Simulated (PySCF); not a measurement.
# SiHF₃: electronic excitations at several levels of theory, part 2 of 2

PySCF 2.14.0. Atoms count from 0.

## Step 10: Excited states and response: PBE0/aug-cc-pVTZ

The job: settings as JSON, then the geometry in Å.

```
{"job": {"kind": "uv", "xc": "PBE0", "basis": "aug-cc-pVTZ"}, "charge": 0, "multiplicity": 1}
F     -0.131182     1.414772    -0.502896
Si     0.179740    -0.027689     0.112549
F     -0.653304    -1.110981    -0.717306
F      1.734744    -0.329817    -0.102254
H     -0.169754    -0.075885     1.535441
```

Method: TDDFT PBE0/aug-cc-pVTZ, vertical, gas phase, core orbitals frozen in the response.

Standard output:

```text
coarse grid: 5504 points
cycle   1  E = -589.4306503392  dE =  2.963e-01  |g| = 8.560e-01  |ddm| = 3.939e+00
cycle   2  E = -589.2871441218  dE =  1.435e-01  |g| = 1.340e+00  |ddm| = 2.076e+00
cycle   3  E = -589.5423116667  dE = -2.552e-01  |g| = 2.642e-02  |ddm| = 1.202e+00
cycle   4  E = -589.5424031244  dE = -9.146e-05  |g| = 9.962e-03  |ddm| = 5.415e-02
cycle   5  E = -589.5424176224  dE = -1.450e-05  |g| = 5.297e-04  |ddm| = 1.447e-02
cycle   6  E = -589.5424176859  dE = -6.356e-08  |g| = 3.552e-04  |ddm| = 1.702e-03
final grid: 52112 points
cycle   7  E = -589.5482621721  dE = -3.339e-05  |g| = 1.797e-03  |ddm| = 5.711e-02
cycle   8  E = -589.5482620146  dE =  1.575e-07  |g| = 2.019e-03  |ddm| = 3.799e-03
cycle   9  E = -589.5482625494  dE = -5.348e-07  |g| = 3.329e-04  |ddm| = 2.109e-03
cycle  10  E = -589.5482625639  dE = -1.449e-08  |g| = 6.139e-05  |ddm| = 3.721e-04
cycle  11  E = -589.5482625644  dE = -4.708e-10  |g| = 2.783e-05  |ddm| = 8.823e-05
converged SCF energy = -589.5482625644

Static polarisability (au): isotropic 24.719, principal 24.621 24.634 24.903

Singlet excitations
state   eV       nm        f      main configurations
  1  10.2446    121.0   0.09096   H->L+1 0.93
  2  10.2479    121.0   0.09084   H->L+2 0.93
  3  10.4852    118.2   0.08813   H->L 0.92
  4  10.6047    116.9   0.17616   H->L+3 0.92
  5  10.9944    112.8   0.00000   H-1->L 0.75, H-1->L+3 0.16
  6  11.2287    110.4   0.02106   H-1->L+1 0.88
  7  11.2322    110.4   0.02102   H-1->L+2 0.88
  8  11.3956    108.8   0.03674   H-3->L 0.36, H-3->L+1 0.13, H-2->L+2 0.12
  9  11.3996    108.8   0.03694   H-2->L 0.34, H-2->L+1 0.13, H-3->L+2 0.12
 10  11.5095    107.7   0.00000   H-2->L+2 0.48, H-3->L+1 0.44

Triplet excitations (Tamm-Dancoff, eV): 9.3281 9.3318 9.5404 10.1996
```

It took 19 s on 1 thread of Arm Neoverse V1, shared host; peak memory 0.72 GiB.

Key values: HOMO -11.36 eV, LUMO 0.10 eV; lowest singlet 10.24 eV.

## Step 11: TDDFT and polarisability: PBE0/def2-TZVPD

The job: settings as JSON, then the geometry in Å.

```
{"job": {"kind": "uv", "xc": "PBE0", "basis": "def2-TZVPD"}, "charge": 0, "multiplicity": 1}
F     -0.131182     1.414772    -0.502896
Si     0.179740    -0.027689     0.112549
F     -0.653304    -1.110981    -0.717306
F      1.734744    -0.329817    -0.102254
H     -0.169754    -0.075885     1.535441
```

Method: TDDFT PBE0/def2-TZVPD, vertical, gas phase, core orbitals frozen in the response.

Standard output:

```text
coarse grid: 5504 points
cycle   1  E = -589.4451659965  dE =  2.901e-01  |g| = 8.593e-01  |ddm| = 1.859e+00
cycle   2  E = -589.2953788762  dE =  1.498e-01  |g| = 1.350e+00  |ddm| = 1.080e+00
cycle   3  E = -589.5579478134  dE = -2.626e-01  |g| = 2.538e-02  |ddm| = 6.558e-01
cycle   4  E = -589.5580258157  dE = -7.800e-05  |g| = 1.003e-02  |ddm| = 3.153e-02
cycle   5  E = -589.5580393378  dE = -1.352e-05  |g| = 4.633e-04  |ddm| = 6.909e-03
cycle   6  E = -589.5580393936  dE = -5.577e-08  |g| = 3.270e-04  |ddm| = 9.806e-04
final grid: 52112 points
cycle   7  E = -589.5673396726  dE = -3.184e-05  |g| = 3.174e-03  |ddm| = 1.536e-02
cycle   8  E = -589.5673384660  dE =  1.207e-06  |g| = 4.272e-03  |ddm| = 3.238e-03
cycle   9  E = -589.5673409419  dE = -2.476e-06  |g| = 2.357e-04  |ddm| = 1.977e-03
cycle  10  E = -589.5673409492  dE = -7.236e-09  |g| = 5.206e-05  |ddm| = 1.341e-04
cycle  11  E = -589.5673409495  dE = -3.486e-10  |g| = 1.343e-05  |ddm| = 4.358e-05
converged SCF energy = -589.5673409495

Static polarisability (au): isotropic 24.729, principal 24.624 24.635 24.929

Singlet excitations
state   eV       nm        f      main configurations
  1  10.3626    119.6   0.09759   H->L+1 0.94
  2  10.3664    119.6   0.09748   H->L+2 0.94
  3  10.6001    117.0   0.10412   H->L 0.98
  4  11.0695    112.0   0.00000   H-1->L 0.90
  5  11.1708    111.0   0.23888   H->L+3 0.97
  6  11.3349    109.4   0.02066   H-1->L+1 0.87
  7  11.3387    109.3   0.02050   H-1->L+2 0.87
  8  11.4894    107.9   0.04463   H-3->L 0.39, H-3->L+1 0.14, H-2->L+2 0.12
  9  11.4939    107.9   0.04483   H-2->L 0.37, H-2->L+1 0.14, H-3->L+2 0.13
 10  11.5984    106.9   0.00000   H-2->L+2 0.50, H-3->L+1 0.46

Triplet excitations (Tamm-Dancoff, eV): 9.3551 9.3589 9.6289 10.4420
```

It took 12 s on 1 thread of Arm Neoverse V1, shared host; peak memory 0.64 GiB.

Key values: HOMO -11.37 eV, LUMO 0.27 eV; lowest singlet 10.36 eV.

## Step 12: Ultraviolet spectrum: PBE0/6-31+G*

The job: settings as JSON, then the geometry in Å.

```
{"job": {"kind": "uv", "xc": "PBE0", "basis": "6-31+G*"}, "charge": 0, "multiplicity": 1}
F     -0.131182     1.414772    -0.502896
Si     0.179740    -0.027689     0.112549
F     -0.653304    -1.110981    -0.717306
F      1.734744    -0.329817    -0.102254
H     -0.169754    -0.075885     1.535441
```

Level: TDDFT PBE0/6-31+G*, vertical, gas phase, core orbitals frozen in the response.

Standard output:

```text
coarse grid: 5504 points
cycle   1  E = -589.3005982504  dE =  2.954e-01  |g| = 7.501e-01  |ddm| = 2.046e+00
cycle   2  E = -589.1908964309  dE =  1.097e-01  |g| = 1.134e+00  |ddm| = 1.242e+00
cycle   3  E = -589.3971294245  dE = -2.062e-01  |g| = 2.691e-02  |ddm| = 7.119e-01
cycle   4  E = -589.3972764637  dE = -1.470e-04  |g| = 6.772e-03  |ddm| = 3.624e-02
cycle   5  E = -589.3972870690  dE = -1.061e-05  |g| = 2.297e-04  |ddm| = 8.206e-03
cycle   6  E = -589.3972870887  dE = -1.977e-08  |g| = 1.625e-04  |ddm| = 7.005e-04
final grid: 52112 points
cycle   7  E = -589.3982117420  dE = -8.474e-06  |g| = 1.302e-03  |ddm| = 1.105e-02
cycle   8  E = -589.3982115415  dE =  2.006e-07  |g| = 1.794e-03  |ddm| = 1.751e-03
cycle   9  E = -589.3982120372  dE = -4.957e-07  |g| = 6.175e-05  |ddm| = 9.923e-04
cycle  10  E = -589.3982120379  dE = -6.722e-10  |g| = 2.797e-05  |ddm| = 8.270e-05
converged SCF energy = -589.3982120379

Static polarisability (au): isotropic 21.632, principal 21.461 21.478 21.957

Singlet excitations
state   eV       nm        f      main configurations
  1  10.4584    118.5   0.08355   H->L+1 0.93
  2  10.4620    118.5   0.08342   H->L+2 0.93
  3  10.6747    116.1   0.14451   H->L 0.97
  4  10.9716    113.0   0.14263   H->L+3 0.98
  5  11.0685    112.0   0.00000   H-1->L 0.92
  6  11.3794    109.0   0.01695   H-1->L+1 0.81, H-3->L 0.11
  7  11.3832    108.9   0.01685   H-1->L+2 0.81, H-2->L 0.10
  8  11.5239    107.6   0.06068   H-3->L 0.39, H-3->L+1 0.11, H-2->L+2 0.11
  9  11.5284    107.5   0.06107   H-2->L 0.35, H-2->L+1 0.12, H-3->L+2 0.11
 10  11.6475    106.4   0.00000   H-2->L+2 0.49, H-3->L+1 0.45

Triplet excitations (Tamm-Dancoff, eV): 9.6874 9.7258 9.7296 10.4857
```

It took 4.4 s on 1 thread of Arm Neoverse V1, shared host; peak memory 0.43 GiB.

This run: HOMO -11.46 eV, LUMO 0.29 eV; lowest singlet 10.46 eV.

## Step 13: Comparing the runs: electronic excitations

Excitations and ground-state properties, with basis size and wall time:

| run | lowest singlet (eV) | brightest (eV) | f | gap (eV) | α (Å³) | μ (D) | functions | time |
| --- | --- | --- | --- | --- | --- | --- | --- | --- |
| CAM-B3LYP/def2-SVPD | 10.66 | 11.68 | 0.304 | 14.05 | 3.63 | 1.65 | 101 | 15 s |
| wB97X-D/def2-SVPD | 10.81 | 11.81 | 0.277 | 15.56 | 3.60 | 1.63 | 101 | 15 s |
| LC-wPBE/def2-SVPD | 10.88 | 11.98 | 0.295 | 16.45 | 3.61 | 1.62 | 101 | 19 s |
| PBE0/6-31G* | 11.09 | 11.42 | 0.231 | 12.65 | 2.67 | 1.45 | 62 | 3 s |
| PBE0/def2-SVP | 11.20 | 11.49 | 0.243 | 12.67 | 2.63 | 1.49 | 65 | 3.1 s |
| PBE0/def2-TZVP | 10.67 | 11.26 | 0.269 | 12.19 | 3.26 | 1.49 | 136 | 8.4 s |
| PBE0/aug-cc-pVDZ | 10.28 | 10.47 | 0.181 | 11.53 | 3.62 | 1.59 | 105 | 6.2 s |
| PBE0/aug-cc-pVTZ | 10.24 | 10.60 | 0.176 | 11.47 | 3.66 | 1.54 | 211 | 19 s |
| PBE0/def2-TZVPD | 10.36 | 11.17 | 0.239 | 11.64 | 3.66 | 1.52 | 172 | 12 s |
| PBE0/6-31+G* | 10.46 | 10.67 | 0.145 | 11.75 | 3.21 | 1.64 | 78 | 4.4 s |

## Step 14: What came out

What follows sums up all 2 parts.

```
                                quantity                         value
                             point group                           C3v
    rotational constants (main isotopes)          6.92, 6.91, 3.98 GHz
    lowest singlet (CAM-B3LYP/def2-SVPD)  10.66 eV (116 nm), f = 0.101
brightest single state of those computed  state 5, 11.68 eV, f = 0.304
                          lowest triplet                       9.67 eV
       vertical ionisation energy (ΔSCF)                      14.48 eV
             range of the lowest singlet             10.24 to 11.20 eV
```

In words: Single values in the summary come from the first run of each kind that ended normally (CAM-B3LYP/def2-SVPD), which need not be the best level. The optimisation took 9 steps and gained 0.114 eV; among the close pairs (by a distance rule), Si1–H4 changed most, from 1.419 to 1.466 Å. The lowest singlet, at 10.66 eV, is HOMO→LUMO+1 0.92 and is bright; of the 10 states computed, the strongest absorption comes from state 5 at 11.68 eV. The lowest triplet lies 0.99 eV below the lowest singlet (triplets in Tamm-Dancoff, singlets in full TDDFT). ΔSCF puts the ionisation energy at 14.48 eV, 1.52 eV above −ε(HOMO). The lowest singlet runs from 10.24 eV (PBE0/aug-cc-pVTZ) to 11.20 eV (PBE0/def2-SVP), while the orbital gap spans 11.47 to 16.45 eV. The lowest state need not be the same one in every run. The runs solved for a few states only, so the brightest column depends on that window.
